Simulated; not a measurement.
# CuSn: from a guess to a relaxed structure, part 2 of 2

Aim: relax a trial structure of CuSn and see where it ends.

DFT PBE, scalar-relativistic, plane waves, PAW. Earlier steps stand in the parts before.

**4. Final relaxation**

The end of the coarse run is made exact in the group found at a tolerance of 0.06 Å and reduced to its primitive cell.

File input.yaml:

```yaml
crystal:
  lattice:
    - [3.7225904639, 0.0, 0.0]
    - [0.0, 3.7225904639, 0.0]
    - [0.0, 0.0, 3.1340027213]
  atoms:
    - { symbol: Cu, position: [0.0, 0.0, 0.0] }
    - { symbol: Sn, position: [0.5, 0.5, 0.0] }
basis:
  ecutwfc: 420
kpoints:
  mp_grid: { grid: [16, 16, 18] }
hamiltonian:
  xc: pbe
scf:
  occupations: { method: gaussian, width: 0.1 }
output:
  forces: true
  stress: true
  eigenvalues: true
relax:
  adjacent_minimum: "off"
  f_tol: 0.01
  max_steps: 80
  cell: { stress_tol: 0.05 }
```

Launch:

```bash
$ dft run input.yaml --threads 1 --pin off --max-ram 2560MiB --backend cpu --events-out ev --progress --plain --runs-dir out
```

The program printed:

```text
Warning: RAYON_NUM_THREADS=1 ignored (pool sized by the plan → 1); use --threads N
Engine: dft, x86_64-unknown-linux-gnu
Pseudopotentials: kind: paw
Pseudopotential: Cu, paw, valence charge 19, recommended cutoff 420 eV (normal), Cu.paw
Pseudopotential: Sn, paw, valence charge 14, recommended cutoff 420 eV (normal), Sn.paw
Functional definition: PBE
  parameter kappa = 0.804
  parameter beta = 0.06672455060314922
  exchange = pbe_x(kappa = kappa, mu = beta*pi^2/3)
  correlation = pbe_c(beta = beta)
Crystal: 2 atoms, lattice volume = 43.430 Å³
Basis set: ecut = 420 eV, 843 PW (Γ), exchange–correlation on 50×50×48 points (8 copies of the dense FFT grid, shifted against one another)
Bands: 21, of which v1, the nominal top of the filled ones, is band 17 counted from 1 (16 counted from 0)
Symmetry: 16 space group operations
Space group: P4/mmm (ITA 123), of the structure as read, at distance tolerance 3.5e-5 Å
k-points: 450 of 4608
Non-local potential: Cu, projectors of the file, l = 0: 3, l = 1: 2, l = 2: 3, l = 3: 1
Non-local potential: Sn, projectors of the file, l = 0: 2, l = 1: 2, l = 2: 2, l = 3: 2
PAW form: soft (Blöchl's): semilocal exchange-correlation on the pseudo side does not see the compensation charge
PAW one-centre angular grid: Cu, 590 points (default); XC on 64 Gauss nodes
PAW one-centre angular grid: Sn, 590 points (default); XC on 64 Gauss nodes
Initial density: superposition of atomic densities (neutral atoms: chi_scale 0, normalization atom), corrected by the library's trained network
Initial wavefunctions: pseudopotential atomic-orbital guess
Functional: x = pbe(κ = 0.804, μ = 0.2195149727645171), c = pbe(β = 0.06672455060314922)
SCF iter   1: F=—  HF=-12648.758847 eV  |F-HF|=—  |Δ(HF+E_count)|=         —  Δρ=1.76e-3  dr2=8.70e-4  ethr=1.77e-3  ⟨swp⟩=5.4  Hψ=40435  notcnv=0
preconditioner: auto → Kerker (q_TF=auto, 2.606 Å⁻¹)  [metal: Δε(μ)=0.017 eV  Ē_g=15.690 eV  σ=0.100 eV  W_gap=0.09  n_scr=10 (ndim 8)  ℏωp=28.2 eV  f_vac=0.000  D(μ)=0.80/eV (n_scr^D=4)]
SCF iter   2: F=—  HF=-12648.757995 eV  |F-HF|=—  |Δ(HF+E_count)|=   8.52e-4  Δρ=7.72e-4  dr2=2.86e-4  ethr=2.63e-6  ⟨swp⟩=2.7  Hψ=21378  notcnv=0
SCF iter   3: F=—  HF=-12648.758027 eV  |F-HF|=—  |Δ(HF+E_count)|=   3.20e-5  Δρ=5.48e-4  dr2=1.13e-4  ethr=8.68e-7  ⟨swp⟩=2.3  Hψ=12044  notcnv=0
SCF iter   4: F=—  HF=-12648.758004 eV  |F-HF|=—  |Δ(HF+E_count)|=   2.35e-5  Δρ=1.37e-4  dr2=7.58e-6  ethr=3.44e-7  ⟨swp⟩=2.0  Hψ=12227  notcnv=0
SCF iter   5: F=—  HF=-12648.757988 eV  |F-HF|=—  |Δ(HF+E_count)|=   1.53e-5  Δρ=5.81e-5  dr2=2.06e-6  ethr=2.30e-8  ⟨swp⟩=2.2  Hψ=14195  notcnv=0
SCF iter   6: F=—  HF=-12648.757988 eV  |F-HF|=—  |Δ(HF+E_count)|=   3.73e-7  Δρ=1.39e-5  dr2=1.34e-7  ethr=6.23e-9  ⟨swp⟩=2.5  Hψ=14318  notcnv=0
SCF iter   7: F=-12648.757988 eV  HF=-12648.757988 eV  |F-HF|=1.15e-8  |Δ(HF+E_count)|=   5.48e-9  Δρ=8.43e-6  dr2=3.09e-8  ethr=3.03e-10  ⟨swp⟩=6.4  Hψ=38503  notcnv=0
SCF 1 converged in 7 iterations: F = -12648.757988 eV  dr2 = 3.09e-8
relax step   1: F+E_penalty+E_count = -12648.75798811 eV  Δ(F+E_penalty+E_count) = +0.000e0 eV  max|allowed force component| = 1.262e-29 eV/Å  Δτ_max = 0.0000 Å  P = +0.260 GPa  Ω = 43.430 Å³  (7 SCF iters, dr2 threshold 1.00e-7 eV, accepted)
Crystal: 2 atoms, lattice volume = 41.993 Å³
Basis set: ecut = 420 eV, 817 PW (Γ), exchange–correlation on 50×50×48 points (8 copies of the dense FFT grid, shifted against one another)
Initial density: handed on by an earlier stage of this run
Initial wavefunctions: those handed on with the density
iter 1 solved again at ethr=3.46e-5 eV; its pass at ethr=3.10e-3 eV (dr2=1.14e-2 eV) is discarded
SCF iter   1: F=—  HF=-12648.782777 eV  |F-HF|=—  |Δ(HF+E_count)|=         —  Δρ=5.80e-3  dr2=1.17e-2  ethr=3.46e-5  ⟨swp⟩=1.9  Hψ=59038  notcnv=0
preconditioner: auto → Kerker (q_TF=auto, 2.621 Å⁻¹)  [metal: Δε(μ)=0.029 eV  Ē_g=15.798 eV  σ=0.100 eV  W_gap=0.16  n_scr=10 (ndim 8)  ℏωp=28.7 eV  f_vac=0.000  D(μ)=0.71/eV (n_scr^D=4)]
SCF iter   2: F=—  HF=-12648.781156 eV  |F-HF|=—  |Δ(HF+E_count)|=   1.62e-3  Δρ=1.87e-3  dr2=1.94e-3  ethr=3.46e-5  ⟨swp⟩=2.0  Hψ=11046  notcnv=0
SCF iter   3: F=—  HF=-12648.780762 eV  |F-HF|=—  |Δ(HF+E_count)|=   3.94e-4  Δρ=1.20e-3  dr2=8.56e-4  ethr=5.87e-6  ⟨swp⟩=2.1  Hψ=11547  notcnv=0
SCF iter   4: F=—  HF=-12648.780618 eV  |F-HF|=—  |Δ(HF+E_count)|=   1.43e-4  Δρ=3.45e-4  dr2=5.74e-5  ethr=2.59e-6  ⟨swp⟩=2.1  Hψ=11583  notcnv=0
SCF iter   5: F=—  HF=-12648.780598 eV  |F-HF|=—  |Δ(HF+E_count)|=   2.02e-5  Δρ=1.16e-4  dr2=5.55e-6  ethr=1.74e-7  ⟨swp⟩=2.1  Hψ=13046  notcnv=0
SCF iter   6: F=—  HF=-12648.780598 eV  |F-HF|=—  |Δ(HF+E_count)|=   2.97e-7  Δρ=4.22e-5  dr2=5.62e-7  ethr=1.68e-8  ⟨swp⟩=2.4  Hψ=14900  notcnv=0
SCF iter   7: F=-12648.780598 eV  HF=-12648.780598 eV  |F-HF|=1.62e-8  |Δ(HF+E_count)|=   2.04e-9  Δρ=1.47e-5  dr2=7.64e-8  ethr=6.06e-10  ⟨swp⟩=5.5  Hψ=42020  notcnv=0
SCF 2 converged in 7 iterations: F = -12648.780598 eV  dr2 = 7.64e-8
relax step   2: F+E_penalty+E_count = -12648.78059843 eV  Δ(F+E_penalty+E_count) = -2.261e-2 eV  max|allowed force component| = 2.445e-29 eV/Å  Δτ_max = 0.0000 Å  P = +1.043 GPa  Ω = 41.993 Å³  energy of the carried Pulay correction = +3.689e-4 eV  (7 SCF iters, dr2 threshold 2.00e-7 eV, accepted)
Crystal: 2 atoms, lattice volume = 43.167 Å³
Basis set: ecut = 420 eV, 819 PW (Γ), exchange–correlation on 50×50×48 points (8 copies of the dense FFT grid, shifted against one another)
iter 1 solved again at ethr=3.27e-5 eV; its pass at ethr=3.10e-3 eV (dr2=1.08e-2 eV) is discarded
SCF iter   1: F=—  HF=-12648.783610 eV  |F-HF|=—  |Δ(HF+E_count)|=         —  Δρ=5.76e-3  dr2=1.09e-2  ethr=3.27e-5  ⟨swp⟩=1.0  Hψ=50342  notcnv=0
preconditioner: auto → Kerker (q_TF=auto, 2.609 Å⁻¹)  [metal: Δε(μ)=0.019 eV  Ē_g=15.717 eV  σ=0.100 eV  W_gap=0.11  n_scr=10 (ndim 8)  ℏωp=28.3 eV  f_vac=0.000  D(μ)=0.69/eV (n_scr^D=4)]
SCF iter   2: F=—  HF=-12648.783384 eV  |F-HF|=—  |Δ(HF+E_count)|=   2.26e-4  Δρ=4.82e-3  dr2=4.71e-3  ethr=3.27e-5  ⟨swp⟩=2.1  Hψ=14718  notcnv=0
SCF iter   3: F=—  HF=-12648.781831 eV  |F-HF|=—  |Δ(HF+E_count)|=   1.55e-3  Δρ=8.17e-4  dr2=3.72e-4  ethr=1.43e-5  ⟨swp⟩=2.0  Hψ=12411  notcnv=0
SCF iter   4: F=—  HF=-12648.781737 eV  |F-HF|=—  |Δ(HF+E_count)|=   9.41e-5  Δρ=2.22e-4  dr2=1.14e-5  ethr=1.13e-6  ⟨swp⟩=2.0  Hψ=14019  notcnv=0
SCF iter   5: F=—  HF=-12648.781745 eV  |F-HF|=—  |Δ(HF+E_count)|=   7.83e-6  Δρ=1.79e-4  dr2=1.39e-5  ethr=3.45e-8  ⟨swp⟩=2.0  Hψ=16895  notcnv=0
SCF iter   6: F=—  HF=-12648.781741 eV  |F-HF|=—  |Δ(HF+E_count)|=   3.63e-6  Δρ=8.38e-5  dr2=3.13e-6  ethr=3.45e-8  ⟨swp⟩=1.3  Hψ=10031  notcnv=0
SCF iter   7: F=—  HF=-12648.781740 eV  |F-HF|=—  |Δ(HF+E_count)|=   1.01e-6  Δρ=1.63e-5  dr2=1.27e-7  ethr=6.06e-10  ⟨swp⟩=4.9  Hψ=42499  notcnv=0
SCF iter   8: F=-12648.781740 eV  HF=-12648.781740 eV  |F-HF|=6.91e-10  |Δ(HF+E_count)|=   6.16e-8  Δρ=1.74e-6  dr2=2.19e-9  ethr=3.86e-10  ⟨swp⟩=4.6  Hψ=30365  notcnv=0
SCF 3 converged in 8 iterations: F = -12648.781740 eV  dr2 = 2.19e-9
relax step   3: F+E_penalty+E_count = -12648.78174005 eV  Δ(F+E_penalty+E_count) = -1.142e-3 eV  max|allowed force component| = 1.657e-29 eV/Å  Δτ_max = 0.0000 Å  P = -0.579 GPa  Ω = 43.167 Å³  energy of the carried Pulay correction = -9.139e-5 eV  (8 SCF iters, dr2 threshold 2.00e-7 eV, accepted)
Crystal: 2 atoms, lattice volume = 42.745 Å³
iter 1 solved again at ethr=4.19e-6 eV; its pass at ethr=3.10e-3 eV (dr2=1.38e-3 eV) is discarded
SCF iter   1: F=—  HF=-12648.782950 eV  |F-HF|=—  |Δ(HF+E_count)|=         —  Δρ=2.05e-3  dr2=1.37e-3  ethr=4.19e-6  ⟨swp⟩=2.0  Hψ=49746  notcnv=0
preconditioner: auto → Kerker (q_TF=auto, 2.613 Å⁻¹)  [metal: Δε(μ)=0.003 eV  Ē_g=15.727 eV  σ=0.100 eV  W_gap=0.02  n_scr=10 (ndim 8)  ℏωp=28.4 eV  f_vac=0.000  D(μ)=0.71/eV (n_scr^D=4)]
SCF iter   2: F=—  HF=-12648.782759 eV  |F-HF|=—  |Δ(HF+E_count)|=   1.91e-4  Δρ=3.73e-4  dr2=8.75e-5  ethr=4.16e-6  ⟨swp⟩=2.0  Hψ=11374  notcnv=0
SCF iter   3: F=—  HF=-12648.782711 eV  |F-HF|=—  |Δ(HF+E_count)|=   4.79e-5  Δρ=2.79e-4  dr2=4.71e-5  ethr=2.65e-7  ⟨swp⟩=2.0  Hψ=12077  notcnv=0
SCF iter   4: F=—  HF=-12648.782704 eV  |F-HF|=—  |Δ(HF+E_count)|=   7.32e-6  Δρ=6.27e-5  dr2=2.44e-6  ethr=1.43e-7  ⟨swp⟩=2.0  Hψ=11727  notcnv=0
iter 5 did not close the SCF: its close was put off for the readings that it lacked (scf_convergence_deferred on its scf_iter line)
SCF iter   5: F=-12648.782705 eV  HF=-12648.782705 eV  |F-HF|=1.49e-7  |Δ(HF+E_count)|=   9.75e-7  Δρ=2.22e-5  dr2=1.35e-7  ethr=7.39e-9  ⟨swp⟩=2.0  Hψ=12788  notcnv=0
SCF iter   6: F=-12648.782705 eV  HF=-12648.782705 eV  |F-HF|=2.98e-8  |Δ(HF+E_count)|=   2.99e-8  Δρ=1.23e-5  dr2=4.00e-8  ethr=4.10e-10  ⟨swp⟩=3.0  Hψ=41803  notcnv=0
SCF 4 converged in 6 iterations: F = -12648.782705 eV  dr2 = 4.00e-8
relax step   4: F+E_penalty+E_count = -12648.78270487 eV  Δ(F+E_penalty+E_count) = -9.648e-4 eV  max|allowed force component| = 5.719e-30 eV/Å  Δτ_max = 0.0000 Å  P = -0.018 GPa  Ω = 42.745 Å³  energy of the carried Pulay correction = +7.425e-5 eV  (6 SCF iters, dr2 threshold 2.00e-7 eV, accepted)
Basis set: ecut = 420 eV, 819 PW (Γ), exchange–correlation on 54×54×48 points (8 copies of the dense FFT grid, shifted against one another)
Initial wavefunctions: pseudopotential atomic-orbital guess (no wavefunctions were taken with the density)
iter 1 solved again at ethr=2.09e-8 eV; its pass at ethr=3.10e-3 eV (dr2=6.90e-6 eV) is discarded
SCF iter   1: F=—  HF=-12648.782533 eV  |F-HF|=—  |Δ(HF+E_count)|=         —  Δρ=1.71e-4  dr2=5.15e-7  ethr=2.09e-8  ⟨swp⟩=4.0  Hψ=69951  notcnv=0
preconditioner: auto → Kerker (q_TF=auto, 2.613 Å⁻¹)  [metal: Δε(μ)=0.009 eV  Ē_g=15.737 eV  σ=0.100 eV  W_gap=0.05  n_scr=10 (ndim 8)  ℏωp=28.4 eV  f_vac=0.000  D(μ)=0.70/eV (n_scr^D=4)]
SCF iter   2: F=—  HF=-12648.782584 eV  |F-HF|=—  |Δ(HF+E_count)|=   5.10e-5  Δρ=8.89e-5  dr2=2.32e-7  ethr=1.56e-9  ⟨swp⟩=1.8  Hψ=10559  notcnv=0
SCF iter   3: F=—  HF=-12648.782599 eV  |F-HF|=—  |Δ(HF+E_count)|=   1.52e-5  Δρ=1.18e-5  dr2=2.37e-8  ethr=7.02e-10  ⟨swp⟩=2.0  Hψ=12291  notcnv=0
SCF iter   4: F=—  HF=-12648.782599 eV  |F-HF|=—  |Δ(HF+E_count)|=   4.89e-9  Δρ=1.76e-6  dr2=1.37e-9  ethr=7.19e-11  ⟨swp⟩=2.0  Hψ=16481  notcnv=0
SCF iter   5: F=—  HF=-12648.782599 eV  |F-HF|=—  |Δ(HF+E_count)|=  2.95e-10  Δρ=1.27e-6  dr2=2.21e-10  ethr=4.16e-12  ⟨swp⟩=2.0  Hψ=12340  notcnv=0
SCF iter   6: F=—  HF=-12648.782599 eV  |F-HF|=—  |Δ(HF+E_count)|=   1.91e-9  Δρ=2.47e-7  dr2=2.78e-11  ethr=1.00e-12  ⟨swp⟩=2.3  Hψ=13638  notcnv=0
SCF iter   7: F=-12648.782599 eV  HF=-12648.782599 eV  |F-HF|=0.00e0  |Δ(HF+E_count)|=  2.91e-11  Δρ=1.24e-7  dr2=9.15e-12  ethr=1.00e-12  ⟨swp⟩=5.7  Hψ=39750  notcnv=0
SCF 5 converged in 7 iterations: F = -12648.782599 eV  dr2 = 9.15e-12
relax step   5: F+E_penalty+E_count = -12648.78259935 eV  Δ(F+E_penalty+E_count) = +1.055e-4 eV  max|allowed force component| = 3.205e-30 eV/Å  Δτ_max = 0.0000 Å  P = -0.022 GPa  Ω = 42.745 Å³  stress off target by 3.38e-2 GPa  SCF on the basis re-selected at this cell (its energy is not comparable with the rows above)  (7 SCF iters)
basis re-selected at this cell: Δ(F+E_penalty+E_count) = +1.055e-4 eV, ΔP = -0.004 GPa vs the last step (what re-selecting the basis moved, of the pressure what is left beyond the Pulay correction that the steps carried, after the strain that the cell walked since its last selection, with what the two solves' SCF thresholds leave and, on support functions, any second-order correction that the steps lacked; it is no measure of the basis error at this ecutwfc). The dense FFT grid was sized anew with the basis: this SCF ran on 27×27×24 points, the steps before it on 25×25×24, so part of this shift can come from that change (see relax.cell in the input reference). This SCF's stress stands 3.38e-2 GPa from its target on what of the cell is left free (relax.cell.stress_tol is 5.00e-2 GPa) and its largest allowed force component is 3.20e-30 eV/Å (relax.f_tol is 1.00e-2 eV/Å): within both
SCF converged after 7 iterations
Free energy (F): -12648.782599 eV
Harris-Foulkes:  -12648.782599 eV  (|F-HF|=0.00e0)
Internal energy: -12648.779090 eV  (E = F + TS)
E sigma→0 (E₀):  -12648.780845 eV
Entropy (-TS):   -0.003509 eV (-1.754 meV/atom)
Fermi energy:    11.005362 eV
--- Per-component energies (eV) ---
  E_band       = -542.923169
  E_kinetic    = 486.493905
  E_local      = -5998.604978  (includes V_loc(G=0)·N_el)
  E_nonlocal   = 362.088504
  E_hartree    = 2816.411505
  E_xc         = -470.540518
  E_vxc        = -209.545877  (∫ρ·V_xc dr)
  E_paw        = -5804.120177  (= ΣΔE_a)
  E_vpaw       = -816.178160  (= ΣTr[D̂ρ^β])
  E_aug_tail   = 0.000294  (compensation charges beyond the density's cutoff)
  E_ewald      = -4040.507626
  E_smearing   = -0.003509  (= −TS)
  E_closure    = 0.000000  (closes the sum)
  Σ components = -12648.782599   (vs F -12648.782599, Δ=0.00e0)
--- Forces (eV/Å), atoms counted from 1 ---
  atom   1  Cu     0.00000000     0.00000000    -0.00000000
  atom   2  Sn     0.00000000     0.00000000    -0.00000000
  max |Σ_I F_I| component: 9.56e-30 eV/Å
--- Stress (GPa, compression-positive) ---
       -0.016610       0.000000      -0.000000
        0.000000      -0.016610       0.000000
       -0.000000       0.000000      -0.033811
  P = ⅓ Tr σ = -0.0223 GPa (-0.223 kbar)
--- Band table (eV; the first three rows and the last of 450) ---
  k-point 0: bands = ["-101.4577", "-58.9118", "-58.9118", "-58.7011", "-10.5335", "-10.2882", "-10.2874", "-10.1920", "-10.1920", "0.7505", "7.9223", "8.0006", "8.2179", "8.6952", "8.6952", "11.3991", "11.3991", "13.2180", "16.7951", "17.3985", "21.5877"]
  k-point 1: bands = ["-101.4577", "-58.9117", "-58.9117", "-58.7013", "-10.5220", "-10.2876", "-10.2869", "-10.1962", "-10.1962", "0.8009", "7.9274", "8.0191", "8.2197", "8.6796", "8.6796", "11.4589", "11.4589", "13.2481", "16.7354", "16.8306", "22.3186"]
  k-point 2: bands = ["-101.4576", "-58.9117", "-58.9117", "-58.7019", "-10.4889", "-10.2860", "-10.2856", "-10.2082", "-10.2082", "0.9522", "7.9422", "8.0712", "8.2247", "8.6369", "8.6369", "11.6331", "11.6331", "13.3341", "15.4084", "16.9379", "22.6924"]
  k-point 449: bands = ["-101.4573", "-58.9115", "-58.9115", "-58.7081", "-10.3470", "-10.3470", "-10.3058", "-10.1890", "-10.1098", "6.0123", "8.0680", "8.0680", "8.4819", "8.7775", "9.3790", "10.0417", "10.0417", "10.2022", "13.2621", "13.5103", "15.9786"]
--- Relaxed structure (4 steps of the walk, 4 accepted, 1 SCFs on fresh bases) ---
  F+E_penalty+E_count = -12648.78259935 eV   max|allowed force component| = 3.205e-30 eV/Å   (the final SCF, on the basis selected at the relaxed cell)
  cell:  # Å, volume = 42.7448 Å³
    - [3.7716781539717594, 2.0396506245929665e-34, 0.0]
    - [2.0396506245929665e-34, 3.7716781539717594, 0.0]
    - [0.0, 0.0, 3.004788529278448]
  atoms:
    - { symbol: Cu, position: [3.141819817790545e-89, -3.157732128263102e-39, 0.0] }
    - { symbol: Sn, position: [0.5, 0.5, 0.0] }
```

Run time: 59 s. Hardware: 1 thread of Intel Xeon 6975P-C (Granite Rapids), shared host; peak memory 0.67 GiB.

Relaxation path:

| step | energy from step 1 (eV/cell) | largest force component (eV/Å) | pressure (GPa) | volume (Å³) |
| --- | --- | --- | --- | --- |
| 1 | 0.0000 | 0.0000 | 0.26 | 43.43 |
| 2 | -0.0226 | 0.0000 | 1.04 | 41.99 |
| 3 | -0.0238 | 0.0000 | -0.58 | 43.17 |
| 4 | -0.0247 | 0.0000 | -0.02 | 42.74 |
| 5 | -0.0246 | 0.0000 | -0.02 | 42.74 |

Step 1 is the start. Step 5 repeats the geometry before it on a plane-wave basis chosen anew for that cell, so its energy need not be comparable with the rows above.

|  | before | after | change |
| --- | --- | --- | --- |
| a (Å) | 3.723 | 3.772 | +1.3 % |
| b (Å) | 3.723 | 3.772 | +1.3 % |
| c (Å) | 3.134 | 3.005 | -4.1 % |
| volume (Å³/atom) | 21.72 | 21.37 | -1.6 % |
| shortest distance (Å) | 2.632 | 2.667 | +1.3 % |
| space group (0.01 Å) | P4/mmm | P4/mmm | same |

Forces and stress were held to the start's 16 operations: a distortion of lower symmetry was not tested.

**5. Changed: occupations.width 0.15**

File input.yaml:

```yaml
crystal:
  lattice:
    - [3.771678154, 0.0, 0.0]
    - [0.0, 3.771678154, 0.0]
    - [0.0, 0.0, 3.0047885293]
  atoms:
    - { symbol: Cu, position: [0.0, 0.0, 0.0] }
    - { symbol: Sn, position: [0.5, 0.5, 0.0] }
basis:
  ecutwfc: 420
kpoints:
  mp_grid: { grid: [16, 16, 18] }
hamiltonian:
  xc: pbe
scf:
  occupations: { method: gaussian, width: 0.15 }
output:
  forces: true
  eigenvalues: true
  stress: true
```

Launch:

```bash
$ dft run input.yaml --threads 1 --pin off --max-ram 2560MiB --backend cpu --events-out ev --progress --plain --runs-dir out
```

The program printed, shortened:

```text
Warning: RAYON_NUM_THREADS=1 ignored (pool sized by the plan → 1); use --threads N
[...]
[... 4 set-up lines as earlier in the session ...]
[...]
Crystal: 2 atoms, lattice volume = 42.745 Å³
Basis set: ecut = 420 eV, 819 PW (Γ), exchange–correlation on 54×54×48 points (8 copies of the dense FFT grid, shifted against one another)
Bands: 21, of which v1, the nominal top of the filled ones, is band 17 counted from 1 (16 counted from 0)
[... 2 set-up lines as earlier in the session ...]
k-points: 450 of 4608
[...]
SCF iter   1: F=—  HF=-12648.785869 eV  |F-HF|=—  |Δ(HF+E_count)|=         —  Δρ=2.06e-3  dr2=9.87e-4  ethr=1.77e-3  ⟨swp⟩=5.1  Hψ=40013  notcnv=0
[...]
SCF iter   7: F=-12648.784864 eV  HF=-12648.784864 eV  |F-HF|=8.60e-9  |Δ(HF+E_count)|=  7.11e-10  Δρ=7.13e-6  dr2=1.67e-8  ethr=2.72e-10  ⟨swp⟩=5.0  Hψ=34233  notcnv=0
[...]
SCF converged after 7 iterations
Free energy (F): -12648.784864 eV
[...]
E sigma→0 (E₀):  -12648.780691 eV
Entropy (-TS):   -0.008346 eV (-4.173 meV/atom)
Fermi energy:    11.006977 eV
[...]
--- Forces (eV/Å), atoms counted from 1 ---
  atom   1  Cu     0.00000000     0.00000000     0.00000000
  atom   2  Sn     0.00000000     0.00000000     0.00000000
[...]
--- Stress (GPa, compression-positive) ---
       -0.012468       0.000000       0.000000
        0.000000      -0.012468       0.000000
        0.000000       0.000000      -0.030796
  P = ⅓ Tr σ = -0.0186 GPa (-0.186 kbar)
--- Band table (eV; the first three rows and the last of 450) ---
  k-point 0: bands = ["-101.4586", "-58.9128", "-58.9128", "-58.7017", "-10.5333", "-10.2884", "-10.2875", "-10.1919", "-10.1919", "0.7505", "7.9214", "8.0001", "8.2170", "8.6945", "8.6945", "11.3990", "11.3990", "13.2180", "16.7949", "17.3986", "21.5878"]
[...]
```

It took 10 s on 1 thread of Intel Xeon 6975P-C (Granite Rapids), shared host; peak memory 0.61 GiB.

```
    run     ending        energy change  pressure (GPa)  gap (eV)  force (eV/Å)  cycles  time
 step 4  converged                    0             0.0      0.00          0.00       -  59 s
variant  converged  +0.1 meV/atom (σ→0)             0.0      0.00          0.00       7  10 s
```

Changing the smearing hardly moves the energy: +0.1 meV/atom.

**6. Outcome**

The summary covers parts 1 to 2. Changes of volume or cell count from the first structure of part 1.

| quantity | value |
| --- | --- |
| symmetry at the end (tolerance 0.05 Å) | space group P4/mmm (No. 123) |
| conventional cell | a = 3.772 Å, b = 3.772 Å, c = 3.005 Å, α = 90.00°, β = 90.00°, γ = 90.00° |
| volume | 21.37 Å³/atom |
| energy over the elements, grey Sn | +0.30 eV/atom |
| gap on the mesh | none (metal) |

The symmetry goes from space group Cmmm (No. 65) to space group P4/mmm (No. 123), and the volume per atom shrinks by 5.4 % from the first guess. The formation energy is positive, so the separate elements lie lower. No finished test with a distortion of lower symmetry is shown, so the end may be a saddle point.
